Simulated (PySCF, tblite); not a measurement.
# C4H15GeNSi: geometry, infrared bands and NMR shifts

What infrared bands and NMR shifts should C4H15GeNSi (`[CH3][GeH2][SiH2][C@@H](C)CN`) show?

Programs: tblite 0.8.0 and PySCF 2.14.0, with density-fitted response routines of our own. Each step states its level of theory. These are calculated values for one molecule in the gas phase, unless marked as measured. Atoms count from 0, in the outputs and in this text.

## (1) The starting structure

22 atoms, charge 0, multiplicity 1; geometry from: force field or distance geometry start.

Bonds of the start (Å): C0–Ge1 1.94, Ge1–Si2 2.33, Si2–C3 1.84, C3–C4 1.52, C3–C5 1.49, C5–N6 1.45, C0–H7 1.10, C0–H8 1.10, C0–H9 1.12, Ge1–H10 1.55, Ge1–H11 1.55, Si2–H12 1.46, Si2–H13 1.47, C3–H14 1.12, C4–H15 1.12, C4–H16 1.10, C4–H17 1.10, C5–H18 1.12, C5–H19 1.10, N6–H20 1.06, N6–H21 1.03.

## (2) Geometry optimisation with GFN2-xTB

What the job is given:

```
{"job": {"kind": "relax", "xc": "GFN2-xTB", "basis": "xTB"}, "charge": 0, "multiplicity": 1}
C     -3.749000     0.745200    -0.135400
Ge    -2.236700    -0.174400     0.662400
Si    -0.309600     0.303000    -0.564900
C      1.207100    -0.331400     0.270800
C      1.257100    -1.848900     0.267700
C      2.411300     0.162600    -0.451400
N      2.512100     1.610600    -0.489800
H     -4.291100     0.065000    -0.808700
H     -3.385000     1.631800    -0.678800
H     -4.428000     1.030200     0.708600
H     -1.981500     0.281300     2.119300
H     -2.448900    -1.709900     0.636700
H     -0.392100    -0.359900    -1.866100
H     -0.190200     1.756400    -0.761600
H      1.238900     0.080900     1.312100
H      1.701900    -2.189900     1.232100
H      0.278800    -2.327600     0.130100
H      1.921400    -2.185400    -0.544100
H      3.340300    -0.199500     0.068200
H      2.431800    -0.240000    -1.477100
H      3.413000     1.918400    -0.022900
H      1.688000     2.000900    -0.008800
```

Command:

```bash
$ OMP_NUM_THREADS=1 python probes_run.py task.json out
```

This one command runs all jobs of the session in turn.

What it wrote:

```text
step      E/eV     max force
  0    -618.83584    1.880
  1    -619.03343    0.636
  2    -619.09694    0.444
  3    -619.14594    0.492
  4    -619.18817    0.499
  5    -619.20822    0.332
  6    -619.22630    0.394
  7    -619.24493    0.402
  8    -619.26046    0.327
  9    -619.26953    0.268
 10    -619.27513    0.174
 11    -619.28065    0.180
 12    -619.28701    0.184
 13    -619.29248    0.195
 14    -619.29627    0.138
 15    -619.29932    0.132
 16    -619.30278    0.142
 17    -619.30664    0.158
 18    -619.31009    0.145
 19    -619.31308    0.110
 20    -619.31663    0.158
 21    -619.32176    0.257
 22    -619.32828    0.319
 23    -619.33461    0.257
 24    -619.33960    0.154
 25    -619.34345    0.165
 26    -619.34769    0.227
 27    -619.35337    0.281
 28    -619.35949    0.215
 29    -619.36466    0.153
 30    -619.36910    0.140
 31    -619.37339    0.266
 32    -619.37684    0.334
 33    -619.38300    0.230
 34    -619.39026    0.128
 35    -619.39494    0.140
 36    -619.39877    0.182
 37    -619.40264    0.140
 38    -619.40762    0.143
 39    -619.41172    0.150
 40    -619.41621    0.158
 41    -619.42056    0.164
 42    -619.42455    0.166
 43    -619.42716    0.215
 44    -619.43117    0.165
 45    -619.43517    0.162
 46    -619.44606    0.196
 47    -619.45132    0.214
 48    -619.46058    0.244
 49    -619.46857    0.315
 50    -619.47431    0.272
 51    -619.48260    0.218
 52    -619.48825    0.236
 53    -619.49405    0.248
 54    -619.49783    0.201
 55    -619.50075    0.240
 56    -619.50437    0.372
 57    -619.50853    0.169
 58    -619.51258    0.132
 59    -619.51478    0.127
 60    -619.51654    0.091
 61    -619.51809    0.087
 62    -619.52014    0.155
 63    -619.52225    0.112
 64    -619.52432    0.142
 65    -619.52609    0.097
 66    -619.52775    0.094
 67    -619.52915    0.085
 68    -619.53017    0.080
 69    -619.53110    0.075
 70    -619.53213    0.099
 71    -619.53332    0.118
 72    -619.53456    0.091
 73    -619.53561    0.059
 74    -619.53646    0.052
 75    -619.53721    0.078
 76    -619.53787    0.079
 77    -619.53835    0.064
 78    -619.53865    0.035
 79    -619.53886    0.040
 80    -619.53905    0.049
 81    -619.53924    0.034
 82    -619.53937    0.029
 83    -619.53948    0.022
 84    -619.53960    0.031
 85    -619.53972    0.031
 86    -619.53985    0.025
 87    -619.53998    0.024
 88    -619.54013    0.032
 89    -619.54032    0.043
 90    -619.54057    0.043
 91    -619.54081    0.030
 92    -619.54100    0.041
 93    -619.54117    0.047
 94    -619.54138    0.050
 95    -619.54167    0.042
 96    -619.54200    0.037
 97    -619.54228    0.030
 98    -619.54248    0.030
 99    -619.54269    0.033
100    -619.54298    0.040
101    -619.54329    0.039
102    -619.54356    0.031
103    -619.54375    0.030
104    -619.54389    0.030
105    -619.54403    0.028
106    -619.54418    0.023
107    -619.54430    0.022
108    -619.54440    0.024
109    -619.54451    0.030
110    -619.54465    0.032
111    -619.54480    0.028
112    -619.54497    0.025
113    -619.54513    0.030
114    -619.54526    0.027
115    -619.54539    0.029
116    -619.54554    0.031
117    -619.54575    0.035
118    -619.54601    0.032
119    -619.54624    0.037
120    -619.54645    0.035
121    -619.54662    0.027
122    -619.54680    0.022
123    -619.54690    0.021
124    -619.54699    0.019
125    -619.54708    0.022
126    -619.54720    0.028
127    -619.54731    0.020
128    -619.54739    0.014
129    -619.54743    0.014
130    -619.54748    0.019
131    -619.54755    0.025
132    -619.54766    0.025
133    -619.54778    0.021
134    -619.54787    0.018
135    -619.54793    0.023
136    -619.54799    0.025
137    -619.54808    0.024
138    -619.54822    0.039
139    -619.54842    0.044
140    -619.54868    0.053
141    -619.54898    0.054
142    -619.54932    0.042
143    -619.54969    0.047
144    -619.55013    0.048
145    -619.55053    0.068
146    -619.55106    0.081
147    -619.55154    0.059
148    -619.55204    0.055
149    -619.55237    0.050
150    -619.55284    0.048
151    -619.55334    0.053
152    -619.55392    0.059
153    -619.55460    0.063
154    -619.55523    0.073
155    -619.55623    0.075
156    -619.55707    0.063
157    -619.55805    0.053
158    -619.55843    0.046
159    -619.55895    0.050
160    -619.55956    0.072
161    -619.56004    0.075
162    -619.56081    0.067
163    -619.56161    0.063
164    -619.56250    0.061
165    -619.56334    0.080
166    -619.56403    0.106
167    -619.56489    0.080
168    -619.56577    0.082
169    -619.56689    0.059
170    -619.56763    0.127
171    -619.56841    0.080
172    -619.56923    0.064
173    -619.56990    0.060
174    -619.57068    0.078
175    -619.57122    0.058
176    -619.57175    0.053
177    -619.57242    0.050
178    -619.57304    0.054
179    -619.57365    0.042
180    -619.57401    0.040
181    -619.57422    0.028
182    -619.57439    0.030
183    -619.57457    0.029
184    -619.57477    0.032
185    -619.57498    0.039
186    -619.57519    0.041
187    -619.57538    0.033
188    -619.57552    0.034
189    -619.57563    0.027
190    -619.57573    0.021
191    -619.57581    0.027
192    -619.57589    0.024
193    -619.57598    0.022
194    -619.57606    0.025
195    -619.57613    0.017
196    -619.57616    0.012
197    -619.57619    0.011
198    -619.57621    0.010
```

Relaxation path: (not every step is listed)

| step | energy from step 0 (eV) | largest force (eV/Å) |
| --- | --- | --- |
| 0 | 0.0000 | 1.8800 |
| 1 | -0.1976 | 0.6357 |
| 2 | -0.2611 | 0.4443 |
| 3 | -0.3101 | 0.4919 |
| 4 | -0.3523 | 0.4994 |
| 5 | -0.3724 | 0.3322 |
| 6 | -0.3905 | 0.3945 |
| 7 | -0.4091 | 0.4019 |
| 8 | -0.4246 | 0.3275 |
| 26 | -0.5118 | 0.2272 |
| 44 | -0.5953 | 0.1647 |
| 62 | -0.6843 | 0.1548 |
| 80 | -0.7032 | 0.0492 |
| 98 | -0.7066 | 0.0301 |
| 116 | -0.7097 | 0.0310 |
| 134 | -0.7120 | 0.0182 |
| 152 | -0.7181 | 0.0588 |
| 170 | -0.7318 | 0.1269 |
| 188 | -0.7397 | 0.0339 |
| 193 | -0.7401 | 0.0220 |
| 194 | -0.7402 | 0.0249 |
| 195 | -0.7403 | 0.0172 |
| 196 | -0.7403 | 0.0120 |
| 197 | -0.7404 | 0.0107 |
| 198 | -0.7404 | 0.0098 |

Distances of close pairs at the start and the end, largest changes first:

```
   bond  before (Å)  after (Å)  change (Å)
 Si2–C3       1.844      1.912      +0.067
 N6–H20       1.060      1.014      -0.046
Ge1–H11       1.550      1.516      -0.034
  C0–H9       1.120      1.087      -0.033
  C3–C5       1.489      1.521      +0.033
 C0–Ge1       1.941      1.974      +0.032
Ge1–H10       1.548      1.518      -0.030
 C4–H15       1.115      1.090      -0.025
```

The next job starts from the end point, and lists it.

## (3) Infrared spectrum with GFN2-xTB

What the job is given:

```
{"job": {"kind": "ir", "xc": "GFN2-xTB", "basis": "xTB"}, "charge": 0, "multiplicity": 1}
C     -3.800790     0.643765    -0.173986
Ge    -2.198202    -0.363084     0.386527
Si    -0.197786     0.607413    -0.388258
C      1.295709    -0.239628     0.452010
C      1.111667    -1.736337     0.654724
C      2.510039     0.061897    -0.413388
N      2.436648     1.456909    -0.813380
H     -3.842219     0.720593    -1.257717
H     -3.781210     1.653594     0.228102
H     -4.716528     0.165503     0.163855
H     -2.316106    -0.510731     1.892442
H     -2.446092    -1.791590    -0.057062
H     -0.116870     0.431152    -1.840968
H     -0.227337     2.040767    -0.079646
H      1.452436     0.220997     1.433517
H      1.988220    -2.175745     1.131265
H      0.246056    -1.931788     1.287531
H      0.958000    -2.237026    -0.299826
H      3.447416    -0.196657     0.108994
H      2.460693    -0.541980    -1.323722
H      3.159766     1.685050    -1.487274
H      2.566078     2.056312    -0.005372
```

What it wrote:

```text
mode    cm-1     km/mol
  1      32.6      0.92
  2      50.9      0.90
  3      71.6      3.23
  4      98.9     14.79
  5     125.9      0.87
  6     129.5      0.60
  7     161.5      4.05
  8     221.9      0.15
  9     280.2      3.60
 10     305.3     20.29
 11     311.7     44.31
 12     334.9     40.73
 13     377.0      5.19
 14     451.4     13.56
 15     468.5      6.02
 16     577.3      5.08
 17     580.9    127.74
 18     616.9    323.40
 19     622.3     17.96
 20     658.3      8.31
 21     712.7    215.67
 22     756.0    402.79
 23     814.1    108.45
 24     829.0     77.01
 25     883.7    161.21
 26     900.2     72.76
 27     922.7      5.31
 28     991.0     41.95
 29    1021.9     27.48
 30    1050.4      8.97
 31    1101.3      2.74
 32    1133.9     15.49
 33    1185.8     23.32
 34    1243.0     12.16
 35    1288.4      7.42
 36    1305.9      1.75
 37    1332.8      1.57
 38    1362.4     14.99
 39    1414.6      2.05
 40    1471.8      0.42
 41    1474.0      0.15
 42    1495.7      2.13
 43    1502.6      1.63
 44    1508.2      4.29
 45    1562.0     37.22
 46    1846.1    411.55
 47    1910.5    589.02
 48    2211.2    310.13
 49    2220.7    332.71
 50    2813.4    138.56
 51    2916.8     47.41
 52    2959.9     47.16
 53    2996.3     65.72
 54    3002.8     38.48
 55    3010.4     43.15
 56    3012.7     40.30
 57    3015.5      7.36
 58    3018.3     28.64
 59    3387.7      6.81
 60    3416.4      7.72
```

Which atoms move in the most intense modes:

```csv
cm⁻¹,km/mol,atoms
617,323.4,"H11 31 %, H10 30 %, H13 12 %, H9 12 %"
713,215.7,"H13 37 %, H12 20 %, Si2 19 %"
756,402.8,"H13 44 %, H12 41 %"
884,161.2,"H11 46 %, H10 46 %"
1846,411.6,"H10 57 %, H11 42 %"
1910,589.0,"H11 57 %, H10 41 %"
2211,310.1,H13 96 %
2221,332.7,H12 96 %
```

## (4) NMR shieldings: PBE0/pcSseg-1

The job, as its differences from that of step 3:

```diff
@@ -1,2 +1,2 @@
-{"job": {"kind": "ir", "xc": "GFN2-xTB", "basis": "xTB"}, "charge": 0, "multiplicity": 1}
+{"job": {"kind": "nmr", "xc": "PBE0", "basis": "pcSseg-1"}, "charge": 0, "multiplicity": 1}
 C     -3.800790     0.643765    -0.173986
```

With the program's defaults for keys left out, this is: GIAO PBE0/pcSseg-1 NMR shielding, non-relativistic, gas phase.

What it wrote:

```text
coarse grid: 76752 points
cycle   1  E = -2581.7016179297  dE = -3.085e-01  |g| = 9.511e-01  |ddm| = 4.115e+00
cycle   2  E = -2581.6618287936  dE =  3.979e-02  |g| = 9.926e-01  |ddm| = 1.192e+00
cycle   3  E = -2581.7944169313  dE = -1.326e-01  |g| = 9.920e-02  |ddm| = 7.747e-01
cycle   4  E = -2581.7963572023  dE = -1.940e-03  |g| = 3.050e-02  |ddm| = 1.300e-01
cycle   5  E = -2581.7965542017  dE = -1.970e-04  |g| = 6.418e-03  |ddm| = 3.576e-02
cycle   6  E = -2581.7965626271  dE = -8.425e-06  |g| = 1.354e-03  |ddm| = 7.378e-03
final grid: 161368 points
cycle   7  E = -2581.7965712406  dE =  1.137e-07  |g| = 1.659e-03  |ddm| = 3.759e-03
cycle   8  E = -2581.7965708082  dE =  4.325e-07  |g| = 2.218e-03  |ddm| = 3.456e-03
cycle   9  E = -2581.7965719111  dE = -1.103e-06  |g| = 1.181e-04  |ddm| = 1.877e-03
cycle  10  E = -2581.7965719144  dE = -3.271e-09  |g| = 2.288e-05  |ddm| = 1.776e-04
cycle  11  E = -2581.7965719145  dE = -9.004e-11  |g| = 3.665e-06  |ddm| = 2.273e-05
converged SCF energy = -2581.7965719145

GIAO shielding tensors (ppm)
atom      isotropic    diamagn.    paramagn.     s11        s22        s33       span
  0 C      195.866     249.678     -53.812    191.856    197.345    198.398      6.542
  1 Ge    1604.797    2760.911   -1156.114   1546.508   1555.037   1712.846    166.338
  2 Si     407.705     880.793    -473.088    364.570    396.753    461.792     97.222
  3 C      161.246     252.183     -90.938    143.013    161.606    179.117     36.105
  4 C      168.246     247.666     -79.420    156.847    163.628    184.263     27.416
  5 C      134.675     245.827    -111.153    117.644    132.401    153.980     36.336
  6 N      217.707     314.979     -97.272    190.653    224.107    238.363     47.711
  7 H       31.631      30.159       1.473     25.956     29.155     39.783     13.827
  8 H       31.632      30.124       1.509     26.016     29.033     39.848     13.833
  9 H       31.325      27.534       3.791     25.400     27.976     40.599     15.199
 10 H       28.157      32.118      -3.961     21.046     24.112     39.315     18.269
 11 H       28.116      31.999      -3.883     20.937     24.275     39.137     18.200
 12 H       27.769      30.279      -2.510     23.106     27.796     32.406      9.300
 13 H       27.280      30.646      -3.366     21.852     28.127     31.863     10.011
 14 H       30.449      33.674      -3.225     27.466     28.881     35.001      7.535
 15 H       30.400      29.736       0.664     25.355     27.806     38.038     12.683
 16 H       30.435      31.793      -1.358     24.261     31.206     35.838     11.576
 17 H       30.907      31.416      -0.510     27.560     28.955     36.207      8.647
 18 H       28.193      29.441      -1.249     22.717     27.679     34.181     11.464
 19 H       29.436      30.946      -1.510     25.794     29.163     33.352      7.558
 20 H       30.400      28.822       1.579     23.108     26.579     41.514     18.405
 21 H       31.281      31.049       0.232     25.165     29.566     39.112     13.947
```

Run time: 50 s. Hardware: 1 thread of Arm Neoverse V1, shared host; peak memory 1.1 GiB.

The references, computed at this level on geometries of the same kind, shield at (ppm): 1H TMS 31.72, 13C TMS 186.9, 29Si TMS 349.2, 15N NH3 267.7, 73Ge GeMe4 1331. Their shielding less the atom's gives the shift. The references are single molecules in the gas phase, so shifts against H2O, NH3, PH3, H3PO4 or CFCl3 are not on the usual liquid scales and can be off by tens of ppm. Atoms listed in one row are averaged.

| atoms | environment | σ (ppm) | δ (ppm) |
| --- | --- | --- | --- |
| C5 | sp3 CH2 bonded to N | 134.7 | 52.3 |
| C3 | sp3 CH bonded to Si | 161.2 | 25.7 |
| C4 | methyl carbon | 168.2 | 18.7 |
| C0 | methyl carbon bonded to Ge | 195.9 | -8.9 |
| H13 | hydrogen on a silicon bonded to C, Ge | 27.28 | 4.44 |
| H12 | hydrogen on a silicon bonded to C, Ge | 27.77 | 3.95 |
| H11 | hydrogen on a germanium bonded to C, Si | 28.12 | 3.60 |
| H10 | hydrogen on a germanium bonded to C, Si | 28.16 | 3.56 |
| H18 | hydrogen on an sp3 CH2 bonded to N | 28.19 | 3.52 |
| H19 | hydrogen on an sp3 CH2 bonded to N | 29.44 | 2.28 |
| H14 | hydrogen on an sp3 CH bonded to Si | 30.45 | 1.27 |
| H15, H16, H17 | hydrogen on a methyl carbon | 30.58 | 1.14 |
| H20, H21 | hydrogen on an amine nitrogen | 30.84 | 0.88 |
| H7, H8, H9 | hydrogen on a methyl carbon bonded to Ge | 31.53 | 0.19 |
| Ge1 | germanium bonded to C, Si, 2 H | 1605 | -274 |
| Si2 | silicon bonded to C, Ge, 2 H | 407.7 | -58.5 |
| N6 | amine nitrogen | 217.7 | 50.0 |

The run also stored atomic charges by several schemes (e):

| atoms | Mulliken | IAO | Hirshfeld | ESP fit |
| --- | --- | --- | --- | --- |
| C0 | -0.54 | -0.66 | -0.21 | -0.52 |
| Ge1 | -0.12 | 0.31 | 0.22 | 0.44 |
| Si2 | 0.63 | 0.48 | 0.23 | -0.02 |
| C3 | -0.62 | -0.36 | -0.11 | 0.11 |
| C4 | -0.23 | -0.41 | -0.12 | -0.62 |
| C5 | -0.01 | -0.14 | -0.03 | 0.17 |
| N6 | -0.46 | -0.56 | -0.20 | -0.80 |

Mayer bond orders: C0–Ge1 1.00, Ge1–Si2 0.85, Si2–C3 0.85, C3–C4 1.05, C3–C5 1.00, C5–N6 1.01.

## (5) Results

```
                                                              quantity                                                           value
                             strongest single infrared mode (GFN2-xTB)                                           1910 cm⁻¹, 589 km/mol
                                          zero-point energy (GFN2-xTB)                                                  110.8 kcal/mol
                                13C shifts against TMS (PBE0/pcSseg-1)                                      52.3, 25.7, 18.7, -8.9 ppm
1H shifts against TMS (PBE0/pcSseg-1, means over atoms taken as alike)  4.44, 3.95, 3.60, 3.56, 3.52, 2.28, 1.27, 1.14, 0.88, 0.19 ppm
                             73Ge shifts against GeMe4 (PBE0/pcSseg-1)                                                        -274 ppm
                               29Si shifts against TMS (PBE0/pcSseg-1)                                                       -58.5 ppm
                                15N shifts against NH3 (PBE0/pcSseg-1)                                                        50.0 ppm
```

What this shows: Relaxing lowered the energy by 0.740 eV in 198 steps; the close pair that moved most is Si2–C3, from 1.844 to 1.912 Å. No mode is imaginary among the 60: a minimum at this level. The strongest single mode, at 1910 cm⁻¹, moves mainly H11 and H10. GFN2-xTB is a fitted tight-binding method: band positions and strengths are rough. Its intensities can rank the bands wrongly. The most deshielded carbon is C5 (sp3 CH2 bonded to N), at 52.3 ppm: deshielded by the electronegative neighbour. At PBE0/pcSseg-1: The largest span, 166 ppm, is at Ge1, where the paramagnetic term is -1156 ppm. Spin-orbit coupling is left out, which matters for shieldings and couplings at and beside the heavy atoms.
